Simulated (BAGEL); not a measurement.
# HF/6-31G(d) (density fitting with qzvpp-jkfit, spherical functions) run of AlHSClF (SMILES [F][Al]([SH])[Cl])

Aim: the vertical singlet–triplet gap of AlHSClF at HF/6-31G* (density fitting with qzvpp-jkfit, spherical functions), from 2 runs. 

The calculation is run with BAGEL 1.2.2.

## 1. The molecule

AlHSClF: 5 atoms, total charge 0, spin state singlet. SMILES: `[F][Al]([SH])[Cl]`. The coordinates come from a PBE0-D4/def2-TZVP relaxation. This is one conformer, not always the lowest.

Bond lengths: F1–Al2 1.637 Å, Al2–S3 2.155 Å, Al2–Cl4 2.076 Å, S3–H5 1.345 Å. Angles: F1–Al2–S3 118.4°, F1–Al2–Cl4 119.2°, S3–Al2–Cl4 122.4°, Al2–S3–H5 91.8°.

## 2. A single-point energy at HF/6-31G(d) (density fitting with qzvpp-jkfit, spherical functions)

The input, hf.json:

```json
{ "bagel" : [

{
  "title" : "molecule",
  "basis" : "6-31gs.json",
  "df_basis" : "qzvpp-jkfit",
  "angstrom" : true,
  "geometry" : [
    { "atom" : "F", "xyz" : [   -1.074800,   -1.532300,    1.120000 ] },
    { "atom" : "Al", "xyz" : [   -0.434500,   -0.368700,    0.162600 ] },
    { "atom" : "S", "xyz" : [    1.608200,    0.228100,    0.503500 ] },
    { "atom" : "Cl", "xyz" : [   -1.607500,    0.476200,   -1.328000 ] },
    { "atom" : "H", "xyz" : [    1.558300,    1.123100,   -0.499600 ] }
  ]
},
{ "title" : "hf", "charge" : 0 },
{ "title" : "print", "file" : "orbitals.molden", "orbitals" : true }

]}
```

The basis set 6-31G* is read from a file made from the Basis Set Exchange's data (not shown).

Launch:

```sh
BAGEL_NUM_THREADS=1 BAGEL hf.json > hf.out
```

Standard output:

```text
* using 1 threads per process

  ===============================================================
  ===============================================================

  *** Geometry ***

  { "atom" : "F", "xyz" : [     -2.031078,     -2.895627,      2.116493 ] },
  { "atom" : "Al", "xyz" : [     -0.821086,     -0.696742,      0.307269 ] },
  { "atom" : "S", "xyz" : [      3.039058,      0.431047,      0.951477 ] },
  { "atom" : "Cl", "xyz" : [     -3.037735,      0.899888,     -2.509556 ] },
  { "atom" : "H", "xyz" : [      2.944760,      2.122351,     -0.944107 ] },

  Number of auxiliary basis functions:      479

  Since a DF basis is specified, we compute 2- and 3-index integrals:
    o Being stored without compression. Storage requirement is 0.019 GB

  Number of basis functions:       70
  Number of electrons      :       56

    * METHOD: MOLECULE                             0.20

  *** RHF ***

  === Nuclear Repulsion ===
   245.3793436536

      * DIIS with orbital gradients will be used.

  === RHF iteration (6-31gs.json) ===
      0      -1198.95428445          0.01874152           0.08
      1      -1199.05899551          0.01236998           0.08
      2      -1199.11339887          0.00113512           0.08
      3      -1199.11446989          0.00028409           0.08
      4      -1199.11455021          0.00006997           0.08
      5      -1199.11455668          0.00001952           0.07
      6      -1199.11455720          0.00000640           0.07
      7      -1199.11455727          0.00000154           0.07
      8      -1199.11455727          0.00000044           0.07
      9      -1199.11455727          0.00000013           0.07
     10      -1199.11455727          0.00000005           0.07
     11      -1199.11455727          0.00000002           0.06
     12      -1199.11455727          0.00000000           0.05
    * SCF iteration converged.

    * Permanent dipole moment:
           (   -0.226992,    -0.343458,     0.264645) a.u.

    * METHOD: HF                                   1.11

    * METHOD: PRINT                                0.01

  ===============================================================
```

Run time: 1.5 s. Hardware: 1 thread of Arm Neoverse V2, shared host; peak memory 0.1 GiB.

## 3. The triplet, same level

The input, input.json:

```json
{ "bagel": [

{
  "title": "molecule",
  "basis": "6-31gs.json",
  "df_basis": "qzvpp-jkfit",
  "angstrom": true,
  "geometry": [
    { "atom": "F", "xyz": [      -1.074800,      -1.532300,       1.120000 ] },
    { "atom": "Al", "xyz": [      -0.434500,      -0.368700,       0.162600 ] },
    { "atom": "S", "xyz": [       1.608200,       0.228100,       0.503500 ] },
    { "atom": "Cl", "xyz": [      -1.607500,       0.476200,      -1.328000 ] },
    { "atom": "H", "xyz": [       1.558300,       1.123100,      -0.499600 ] }
  ]
},

{ "title": "uhf", "nopen": 2 },

{ "title": "print", "file": "orbitals.molden", "orbitals": true }

]}
```

The basis set 6-31G* is read from a file made from the Basis Set Exchange's data (not shown).

Launch:

```sh
BAGEL_NUM_THREADS=1 BAGEL input.json > input.out
```

Standard output:

```text
* using 1 threads per process

  ===============================================================
  ===============================================================

  *** Geometry ***

  { "atom" : "F", "xyz" : [     -2.031078,     -2.895627,      2.116493 ] },
  { "atom" : "Al", "xyz" : [     -0.821086,     -0.696742,      0.307269 ] },
  { "atom" : "S", "xyz" : [      3.039058,      0.431047,      0.951477 ] },
  { "atom" : "Cl", "xyz" : [     -3.037735,      0.899888,     -2.509556 ] },
  { "atom" : "H", "xyz" : [      2.944760,      2.122351,     -0.944107 ] },

  Number of auxiliary basis functions:      479

  Since a DF basis is specified, we compute 2- and 3-index integrals:
    o Being stored without compression. Storage requirement is 0.019 GB

  Number of basis functions:       70
  Number of electrons      :       56

    * METHOD: MOLECULE                             0.19

  *** Open-shell HF ***

  === Nuclear Repulsion ===
   245.3793436536

      * DIIS with orbital gradients will be used.

  === UHF iteration (6-31gs.json) ===
      0      -1198.67561043          0.03943691           0.16
      1      -1198.82402128          0.02815873           0.15
      2      -1198.87267604          0.01784487           0.15
      3      -1198.90353569          0.00089905           0.15
      4      -1198.90439671          0.00037451           0.15
      5      -1198.90460363          0.00016780           0.12
      6      -1198.90467337          0.00007628           0.13
      7      -1198.90469184          0.00003418           0.16
      8      -1198.90469495          0.00001500           0.15
      9      -1198.90469563          0.00000771           0.15
     10      -1198.90469595          0.00000573           0.15
     11      -1198.90469617          0.00000439           0.15
     12      -1198.90469637          0.00000345           0.15
     13      -1198.90469651          0.00000287           0.13
     14      -1198.90469658          0.00000275           0.15
     15      -1198.90469659          0.00000280           0.13
     16      -1198.90469656          0.00000242           0.12
     17      -1198.90469652          0.00000144           0.15
     18      -1198.90469650          0.00000059           0.15
     19      -1198.90469650          0.00000032           0.15
     20      -1198.90469650          0.00000025           0.15
     21      -1198.90469651          0.00000019           0.15
     22      -1198.90469651          0.00000013           0.15
     23      -1198.90469651          0.00000011           0.13
     24      -1198.90469651          0.00000010           0.12
     25      -1198.90469651          0.00000010           0.15
     26      -1198.90469651          0.00000010           0.15
     27      -1198.90469651          0.00000010           0.15
     28      -1198.90469651          0.00000009           0.15
     29      -1198.90469651          0.00000007           0.15
     30      -1198.90469651          0.00000005           0.15
     31      -1198.90469651          0.00000003           0.12
     32      -1198.90469651          0.00000003           0.13
     33      -1198.90469651          0.00000002           0.15
     34      -1198.90469651          0.00000002           0.15
     35      -1198.90469651          0.00000001           0.15
     36      -1198.90469651          0.00000001           0.15
     37      -1198.90469651          0.00000001           0.15
     38      -1198.90469651          0.00000001           0.14
     39      -1198.90469651          0.00000001           0.12
     40      -1198.90469651          0.00000001           0.15
    * SCF iteration converged.

    * S^2 (UHF) is 2.0145

    * Permanent dipole moment:
           (   -2.282132,    -0.729498,    -0.313939) a.u.

    * METHOD: UHF                                  6.16

    * METHOD: PRINT                                0.01

  ===============================================================
```

Wall time 6.6 s (1 thread of Arm Neoverse V2, shared host); peak memory 0.1 GiB.

## 4. What came out

Level: HF/6-31G* (density fitting with qzvpp-jkfit, spherical functions).

```
                                        quantity           value
                           singlet: total energy  -1199.11456 Eh
                          singlet: dipole moment          1.24 D
                            singlet: HOMO energy       -11.12 eV
                            singlet: LUMO energy         1.90 eV
                          singlet: HOMO–LUMO gap        13.01 eV
                           triplet: total energy  -1198.90470 Eh
                          triplet: dipole moment          6.14 D
                                   triplet: ⟨S²⟩           2.014
vertical energy of the triplet above the singlet        5.711 eV
```

At this shape the triplet lies 5.71 eV (132 kcal/mol) above the singlet.
